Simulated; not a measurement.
Task: a cleavage or sliding curve of CuPd, space group Pm-3m, with the program's Python interface. Give the script and its output. Level of theory (first run): LDA, PAW, the default cutoff (420 eV here), 6×6×3 k-points, cold smearing of 0.1 eV.

```
Cu Pd
1.0
     2.98800    0.00000    0.00000
     0.00000    2.98800    0.00000
     0.00000    0.00000    2.98800
Cu Pd
1 1
Cartesian
  0.0000 0.0000 0.0000
  1.4940 1.4940 1.4940
```

The script, `cleave_cupd.py`:
```python
# -*- coding: utf-8 -*-
"""Pulling the layers of CuPd apart."""

import dft as az
import numpy as np

SETTINGS = {
    "smearing": "Marzari-Vanderbilt",
    "width_ev": 0.1,
    "mesh": (6, 6, 3),
}

VECTORS = np.array([
    [2.988, 0.0, 0.0],
    [0.0, 2.988, 0.0],
    [0.0, 0.0, 2.988],
])
SITES = [
    ("Cu", (0.0, 0.0, 0.0)),
    ("Pd", (0.5, 0.5, 0.5)),
]


def make_crystal(cell):
    crystal = az.Crystal(lattice=az.Lattice.of(cell))
    for symbol, position in SITES:
        crystal = crystal.atom(symbol, position)
    return crystal

block = make_crystal(VECTORS).supercell(1, 1, 2).resolved()
cell0 = np.array(block.lattice.vectors)
xyz = np.array([site.position for site in block.sites]) @ cell0
normal = np.cross(cell0[0], cell0[1])
area = np.linalg.norm(normal)
normal *= np.sign(normal @ cell0[2]) / area
# the atoms stay where they are; only the third vector changes
energies = []
for amount in [0, 1.0, 2.0, 3.0, 5.0]:
    cell = cell0.copy()
    cell[2] += amount * normal
    moved = az.Crystal(lattice=az.Lattice.of(cell))
    for site, fraction in zip(block.sites, xyz @ np.linalg.inv(cell)):
        moved = moved.atom(site.symbol, fraction)
    base = (
        moved.calculation()
        .functional(az.Functional.LDA)
        .occupations(SETTINGS["smearing"], width=SETTINGS["width_ev"])
        .kpoints(*SETTINGS["mesh"])
    )
    energies.append(base.run(threads=1, backend="cpu").report["free_energy_ev"])
    print(f"gap {amount:4.2f} A: {(energies[-1] - energies[0]) / area * 16.02177:8.4f} J/m^2")
```

```console
$ python cleave_cupd.py
DeckWarning: basis.ecutwfc = 420 eV, auto-derived from the records' recommended cutoffs: set by Cu (normal level)
gap 0.00 A:   0.0000 J/m^2
gap 1.00 A:   2.4898 J/m^2
gap 2.00 A:   4.0545 J/m^2
gap 3.00 A:   4.4916 J/m^2
gap 5.00 A:   4.6040 J/m^2
```
(Warnings from the package without file and line.)

What to keep in mind:
- No spin polarisation was allowed.
- The starting cell is as deposited in a crystallographic database; the results hold for this polymorph, which needn't be the stable one.
- Gaps and levels are Kohn-Sham values on a finite set of k-points, without spin-orbit coupling.
- The atoms are held rigidly, so these energies lie above those of relaxed faces or faults.
- Hardware and time: 24 s on 1 thread of Arm Neoverse V2, with other jobs on the host, peak memory 0.4 GiB.

(A comment or docstring line of the script was reworded after the run, the code is as it ran; lines on the test bed's own set-up are left out of the output.)
